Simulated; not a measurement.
**Hf (fcc): from the first guess to the electronic structure**

Task: find the zero-pressure cell of Hf (fcc) and describe its electrons.

This is Hf in the fcc structure; at room conditions it is hcp.

Program: an electronic-structure code. Level of theory: DFT HSE06, scalar-relativistic, plane waves, PAW (the target; the first runs use scalar-relativistic PBE). These are calculated values, not measurements.

### 1 Starting point

It takes space group Fm-3m (No. 225, cubic). Conventional cell: a = 4.478 Å, b = 4.478 Å, c = 4.478 Å, α = 90.00°, β = 90.00°, γ = 90.00°. Hf (site symmetry m-3m) is surrounded by 12 Hf at 3.17 Å.

Coordinates:

```xyz
1
Lattice="0.0000 2.2389 2.2389 2.2389 0.0000 2.2389 2.2389 2.2389 0.0000" Properties=species:S:1:pos:R:3 pbc="T T T"
Hf    0.0000    0.0000    0.0000
```

### 2 The first run (PBE, 8×8×8 mesh)

input.yaml

```yaml
crystal:
  lattice:
    - [0.0, 2.2389399613, 2.2389399613]
    - [2.2389399613, 0.0, 2.2389399613]
    - [2.2389399613, 2.2389399613, 0.0]
  atoms:
    - { symbol: Hf, position: [0.0, 0.0, 0.0] }
basis:
  ecutwfc: 420
  ecutrho_ratio: 4
kpoints:
  mp_grid: { grid: [8, 8, 8] }
hamiltonian:
  xc: pbe
scf:
  occupations: { method: gaussian, width: 0.05 }
output:
  forces: true
  stress: true
  eigenvalues: true
```

Log (excerpt; [...] marks lines left out):

```text
Warning: RAYON_NUM_THREADS=4 ignored (pool sized by the plan → 4); use --threads N
[...]
Pseudopotentials: kind: paw
Pseudopotential: Hf, paw, valence charge 26, recommended cutoff 420 eV (normal), Hf.paw
Functional definition: PBE
[...]
Crystal: 1 atoms, lattice volume = 22.447 Å³
Basis set: ecut = 420 eV, 411 PW (Γ), exchange–correlation on 48×48×48 points (8 copies of the dense FFT grid, shifted against one another)
Bands: 17, of which v1, the nominal top of the filled ones, is band 13 counted from 1 (12 counted from 0)
Symmetry: 48 space group operations
Space group: Fm-3m (ITA 225), of the structure as read, at distance tolerance 2.8e-5 Å
k-points: 29 of 512
[...]
SCF iter   1: F=—  HF=-15721.280295 eV  |F-HF|=—  |Δ(HF+E_count)|=         —  Δρ=2.71e-3  dr2=1.42e-3  ethr=1.77e-3  ⟨swp⟩=5.1  Hψ=2085  notcnv=0
[...]
SCF iter   6: F=-15721.280031 eV  HF=-15721.280031 eV  |F-HF|=6.55e-11  |Δ(HF+E_count)|=   8.42e-8  Δρ=1.68e-6  dr2=2.93e-10  ethr=2.06e-10  ⟨swp⟩=3.4  Hψ=2085  notcnv=0
[...]
SCF converged after 6 iterations
Free energy (F): -15721.280031 eV
[...]
E sigma→0 (E₀):  -15721.279373 eV
Entropy (-TS):   -0.001316 eV (-1.316 meV/atom)
Fermi energy:    19.710976 eV
[...]
--- Forces (eV/Å), atoms counted from 1 ---
  atom   1  Hf    -0.00000000    -0.00000000     0.00000000
[...]
--- Stress (GPa, compression-positive) ---
        0.520991       0.000000      -0.000000
        0.000000       0.520991       0.000000
       -0.000000      -0.000000       0.520991
  P = ⅓ Tr σ = 0.5210 GPa (5.210 kbar)
--- Band table (eV; the first three rows and the last of 29) ---
  k-point 0: bands = ["-42.0853", "-10.3633", "-10.3633", "-10.3633", "7.9495", "7.9710", "7.9710", "7.9710", "8.0431", "8.0431", "8.0431", "12.4595", "21.0381", "21.0381", "21.0381", "23.8214", "23.8214"]
[...]
```

Run time: 0.38 s. Hardware: 4 threads of an Arm CPU, shared host; peak memory 0.28 GiB.

This gives: volume 22.447 Å³/atom, pressure 0.52 GPa, a metal on this mesh.

### 3 Volume 22.537 Å³/atom (PBE, 8×8×8 mesh)

Edit input.yaml of step 2 so:

```diff
@@ -2,5 +2,5 @@
   lattice:
-    - [0.0, 2.2389399613, 2.2389399613]
-    - [2.2389399613, 0.0, 2.2389399613]
-    - [2.2389399613, 2.2389399613, 0.0]
+    - [0.0, 2.2419212431, 2.2419212431]
+    - [2.2419212431, 0.0, 2.2419212431]
+    - [2.2419212431, 2.2419212431, 0.0]
   atoms:
```

Log (excerpt; [...] marks lines left out):

```text
Warning: RAYON_NUM_THREADS=4 ignored (pool sized by the plan → 4); use --threads N
[...]
[... 3 set-up lines as earlier in the session ...]
[...]
Crystal: 1 atoms, lattice volume = 22.537 Å³
Basis set: ecut = 420 eV, 459 PW (Γ), exchange–correlation on 48×48×48 points (8 copies of the dense FFT grid, shifted against one another)
Bands: 17, of which v1, the nominal top of the filled ones, is band 13 counted from 1 (12 counted from 0)
[... 2 set-up lines as earlier in the session ...]
k-points: 29 of 512
[...]
SCF iter   1: F=—  HF=-15721.280489 eV  |F-HF|=—  |Δ(HF+E_count)|=         —  Δρ=2.67e-3  dr2=1.38e-3  ethr=1.77e-3  ⟨swp⟩=5.1  Hψ=2081  notcnv=0
[...]
SCF iter   6: F=-15721.280206 eV  HF=-15721.280206 eV  |F-HF|=1.16e-10  |Δ(HF+E_count)|=   4.46e-8  Δρ=4.14e-6  dr2=1.65e-9  ethr=1.65e-10  ⟨swp⟩=3.9  Hψ=2061  notcnv=0
[...]
SCF converged after 6 iterations
Free energy (F): -15721.280206 eV
[...]
E sigma→0 (E₀):  -15721.279553 eV
Entropy (-TS):   -0.001306 eV (-1.306 meV/atom)
Fermi energy:    19.625615 eV
[...]
--- Forces (eV/Å), atoms counted from 1 ---
  atom   1  Hf    -0.00000000    -0.00000000    -0.00000000
[...]
--- Stress (GPa, compression-positive) ---
        0.117474      -0.000000      -0.000000
        0.000000       0.117474       0.000000
       -0.000000      -0.000000       0.117474
  P = ⅓ Tr σ = 0.1175 GPa (1.175 kbar)
--- Band table (eV; the first three rows and the last of 29) ---
  k-point 0: bands = ["-42.1823", "-10.4638", "-10.4638", "-10.4638", "7.8524", "7.8732", "7.8732", "7.8732", "7.9445", "7.9445", "7.9445", "12.3861", "20.9496", "20.9496", "20.9496", "23.7187", "23.7187"]
[...]
```

Run time: 0.37 s. Hardware: 4 threads of an Arm CPU, shared host; peak memory 0.28 GiB.

In short: volume 22.537 Å³/atom, pressure 0.12 GPa, metallic.

### 4 First run at HSE06

Edit input.yaml of step 3 so:

```diff
@@ -13,3 +13,3 @@
 hamiltonian:
-  xc: pbe
+  xc: hse06
 scf:
```

Log (excerpt; [...] marks lines left out):

```text
Warning: output.stress: scf.convergence.dr2_threshold = 1e-7 eV (the SCF's general default) is looser than the 1e-10 eV advised for a printed stress (1e-10 eV for each atom of the cell: 1). What an SCF threshold leaves in a stress goes as its square root, and in the free energy as the [...]
Warning: output.stress: scf.exx.energy_threshold = 1e-6 eV is looser than the 1e-8 eV advised for a stress under a hybrid functional (1e-8 eV for each atom of the cell: 1). Every SCF of the exchange loop can meet its threshold on dr2 while the loop round them stops early: no threshold on [...]
Warning: RAYON_NUM_THREADS=4 ignored (pool sized by the plan → 4); use --threads N
[...]
[... 2 set-up lines as earlier in the session ...]
Functional definition: HSE06
[...]
Crystal: 1 atoms, lattice volume = 22.537 Å³
Basis set: ecut = 420 eV, 459 PW (Γ), exchange–correlation on 48×48×48 points (8 copies of the dense FFT grid, shifted against one another)
Bands: 17, of which v1, the nominal top of the filled ones, is band 13 counted from 1 (12 counted from 0)
[... 1 set-up line as earlier in the session ...]
[...]
hybrid outer 3: dexx = +4.952e-9 eV, tail = 3.53e-9 eV, Δε = 2.03e-4 eV (about 4.78e-5 eV left of the loop's levels), ΔF = 1.81e-29 eV/Å (tail inf)
hybrid SCF converged: 3 outer / 14 inner (+6 warm-up), last move |dexx| = 4.95e-9 eV, tail = 3.53e-9 eV
Stability not checked: this state was not tested for a lower state beside it, because the functional holds exact exchange (a hybrid, or Hartree-Fock), whose exchange loop this test does not read (fock_operator; see scf.lower_state_search)
Free energy (F): -15721.464981 eV
Frozen-core exchange: fock
[...]
E sigma→0 (E₀):  -15721.464209 eV
Entropy (-TS):   -0.001545 eV (-1.545 meV/atom)
Fermi energy:    19.676964 eV
[...]
--- Forces (eV/Å), atoms counted from 1 ---
  atom   1  Hf     0.00000000    -0.00000000    -0.00000000
[...]
--- Stress (GPa, compression-positive) ---
        1.562985       0.000000       0.000000
       -0.000000       1.562985       0.000000
        0.000000       0.000000       1.562985
  P = ⅓ Tr σ = 1.5630 GPa (15.630 kbar)
--- Band table (eV; the first three rows and the last of 29) ---
  k-point 0: bands = ["-45.7401", "-12.5829", "-12.5829", "-12.5829", "4.3192", "4.3396", "4.3396", "4.3396", "4.4102", "4.4102", "4.4102", "11.2547", "21.4288", "21.4288", "21.4288", "24.6088", "24.6088"]
[...]
```

Run time: 19 s. Hardware: 4 threads of an Arm CPU, shared host; peak memory 1.3 GiB.

Read off: volume 22.537 Å³/atom, pressure 1.56 GPa, a metal on this mesh.

### 5 Stepping to 22.772 Å³/atom

Edit input.yaml of step 4 so:

```diff
@@ -2,5 +2,5 @@
   lattice:
-    - [0.0, 2.2419212431, 2.2419212431]
-    - [2.2419212431, 0.0, 2.2419212431]
-    - [2.2419212431, 2.2419212431, 0.0]
+    - [0.0, 2.2496812195, 2.2496812195]
+    - [2.2496812195, 0.0, 2.2496812195]
+    - [2.2496812195, 2.2496812195, 0.0]
   atoms:
```

Log (excerpt; [...] marks lines left out):

```text
Warning: output.stress: scf.convergence.dr2_threshold = 1e-7 eV (the SCF's general default) is looser than the 1e-10 eV advised for a printed stress (1e-10 eV for each atom of the cell: 1). What an SCF threshold leaves in a stress goes as its square root, and in the free energy as the [...]
Warning: output.stress: scf.exx.energy_threshold = 1e-6 eV is looser than the 1e-8 eV advised for a stress under a hybrid functional (1e-8 eV for each atom of the cell: 1). Every SCF of the exchange loop can meet its threshold on dr2 while the loop round them stops early: no threshold on [...]
Warning: RAYON_NUM_THREADS=4 ignored (pool sized by the plan → 4); use --threads N
[...]
[... 3 set-up lines as earlier in the session ...]
[...]
Crystal: 1 atoms, lattice volume = 22.772 Å³
Basis set: ecut = 420 eV, 459 PW (Γ), exchange–correlation on 48×48×48 points (8 copies of the dense FFT grid, shifted against one another)
Bands: 17, of which v1, the nominal top of the filled ones, is band 13 counted from 1 (12 counted from 0)
[... 1 set-up line as earlier in the session ...]
[...]
SCF iter   2: F=-15721.466621 eV  HF=-15721.466621 eV  |F-HF|=5.64e-10  |Δ(HF+E_count)|=   3.96e-9  Δρ=4.08e-6  dr2=1.18e-9  ethr=7.82e-12  ⟨swp⟩=4.0  Hψ=1463  notcnv=0
[...]
hybrid outer 3: dexx = +4.941e-9 eV, tail = 3.27e-9 eV, Δε = 2.18e-4 eV (about 5.03e-5 eV left of the loop's levels), ΔF = 1.75e-29 eV/Å (tail inf)
hybrid SCF converged: 3 outer / 14 inner (+7 warm-up), last move |dexx| = 4.94e-9 eV, tail = 3.27e-9 eV
Stability not checked: this state was not tested for a lower state beside it, because the functional holds exact exchange (a hybrid, or Hartree-Fock), whose exchange loop this test does not read (fock_operator; see scf.lower_state_search)
Free energy (F): -15721.466621 eV
Frozen-core exchange: fock
[...]
E sigma→0 (E₀):  -15721.465823 eV
Entropy (-TS):   -0.001596 eV (-1.596 meV/atom)
Fermi energy:    19.451495 eV
[...]
--- Forces (eV/Å), atoms counted from 1 ---
  atom   1  Hf     0.00000000    -0.00000000     0.00000000
[...]
--- Stress (GPa, compression-positive) ---
        0.665511      -0.000000       0.000000
       -0.000000       0.665511       0.000000
        0.000000       0.000000       0.665511
  P = ⅓ Tr σ = 0.6655 GPa (6.655 kbar)
--- Band table (eV; the first three rows and the last of 29) ---
  k-point 0: bands = ["-45.9963", "-12.8478", "-12.8478", "-12.8478", "4.0617", "4.0804", "4.0804", "4.0804", "4.1491", "4.1491", "4.1491", "11.0654", "21.1996", "21.1996", "21.1996", "24.3423", "24.3423"]
[...]
```

It took 18 s on 4 threads of an Arm CPU, shared host; peak memory 1.3 GiB.

Result: volume 22.772 Å³/atom, pressure 0.67 GPa, a metal on this mesh.

### 6 Stepping to 22.955 Å³/atom

Edit input.yaml of step 5 so:

```diff
@@ -2,5 +2,5 @@
   lattice:
-    - [0.0, 2.2496812195, 2.2496812195]
-    - [2.2496812195, 0.0, 2.2496812195]
-    - [2.2496812195, 2.2496812195, 0.0]
+    - [0.0, 2.2556970818, 2.2556970818]
+    - [2.2556970818, 0.0, 2.2556970818]
+    - [2.2556970818, 2.2556970818, 0.0]
   atoms:
```

Log (excerpt; [...] marks lines left out):

```text
Warning: output.stress: scf.convergence.dr2_threshold = 1e-7 eV (the SCF's general default) is looser than the 1e-10 eV advised for a printed stress (1e-10 eV for each atom of the cell: 1). What an SCF threshold leaves in a stress goes as its square root, and in the free energy as the [...]
Warning: output.stress: scf.exx.energy_threshold = 1e-6 eV is looser than the 1e-8 eV advised for a stress under a hybrid functional (1e-8 eV for each atom of the cell: 1). Every SCF of the exchange loop can meet its threshold on dr2 while the loop round them stops early: no threshold on [...]
Warning: RAYON_NUM_THREADS=4 ignored (pool sized by the plan → 4); use --threads N
[...]
[... 3 set-up lines as earlier in the session ...]
[...]
Crystal: 1 atoms, lattice volume = 22.955 Å³
Basis set: ecut = 420 eV, 459 PW (Γ), exchange–correlation on 48×48×48 points (8 copies of the dense FFT grid, shifted against one another)
Bands: 17, of which v1, the nominal top of the filled ones, is band 13 counted from 1 (12 counted from 0)
[... 1 set-up line as earlier in the session ...]
[...]
SCF iter   2: F=-15721.466977 eV  HF=-15721.466977 eV  |F-HF|=1.98e-10  |Δ(HF+E_count)|=  6.35e-10  Δρ=1.59e-6  dr2=5.96e-10  ethr=5.82e-12  ⟨swp⟩=4.0  Hψ=1367  notcnv=0
[...]
hybrid outer 3: dexx = +2.151e-9 eV, tail = 2.33e-9 eV, Δε = 1.60e-4 eV (about 3.85e-5 eV left of the loop's levels), ΔF = 2.83e-29 eV/Å (tail inf)
hybrid SCF converged: 3 outer / 14 inner (+7 warm-up), last move |dexx| = 2.15e-9 eV, tail = 2.33e-9 eV
Stability not checked: this state was not tested for a lower state beside it, because the functional holds exact exchange (a hybrid, or Hartree-Fock), whose exchange loop this test does not read (fock_operator; see scf.lower_state_search)
Free energy (F): -15721.466977 eV
Frozen-core exchange: fock
[...]
E sigma→0 (E₀):  -15721.466244 eV
Entropy (-TS):   -0.001466 eV (-1.466 meV/atom)
Fermi energy:    19.277133 eV
[...]
--- Forces (eV/Å), atoms counted from 1 ---
  atom   1  Hf     0.00000000    -0.00000000    -0.00000000
[...]
--- Stress (GPa, compression-positive) ---
       -0.086076      -0.000000       0.000000
       -0.000000      -0.086076      -0.000000
        0.000000      -0.000000      -0.086076
  P = ⅓ Tr σ = -0.0861 GPa (-0.861 kbar)
--- Band table (eV; the first three rows and the last of 29) ---
  k-point 0: bands = ["-46.1919", "-13.0499", "-13.0499", "-13.0499", "3.8648", "3.8823", "3.8823", "3.8823", "3.9496", "3.9496", "3.9496", "10.9215", "21.0244", "21.0244", "21.0244", "24.1379", "24.1379"]
[...]
```

Wall time 17 s (4 threads of an Arm CPU, shared host); peak memory 1.3 GiB.

In short: volume 22.955 Å³/atom, pressure -0.09 GPa, metallic.

### 7 The volume search in one table

```csv
step,level,mesh,relaxed,volume (Å³/atom),pressure (GPa)
2,PBE,8×8×8,nothing,22.447,0.52
3,PBE,8×8×8,nothing,22.537,0.12
4,HSE06,8×8×8,nothing,22.537,1.56
5,HSE06,8×8×8,nothing,22.772,0.67
6,HSE06,8×8×8,nothing,22.955,-0.09
```

How the cell compares, before and after:

| cell as typed | before | after | change |
| --- | --- | --- | --- |
| a (Å) | 3.166 | 3.190 | +0.7 % |
| b (Å) | 3.166 | 3.190 | +0.7 % |
| c (Å) | 3.166 | 3.190 | +0.7 % |
| volume (Å³/atom) | 22.447 | 22.955 | +2.3 % |
| shortest distance (Å) | 3.166 | 3.190 | +0.7 % |
| space group | Fm-3m | Fm-3m | same |

(Continued in part 2 of 2.)
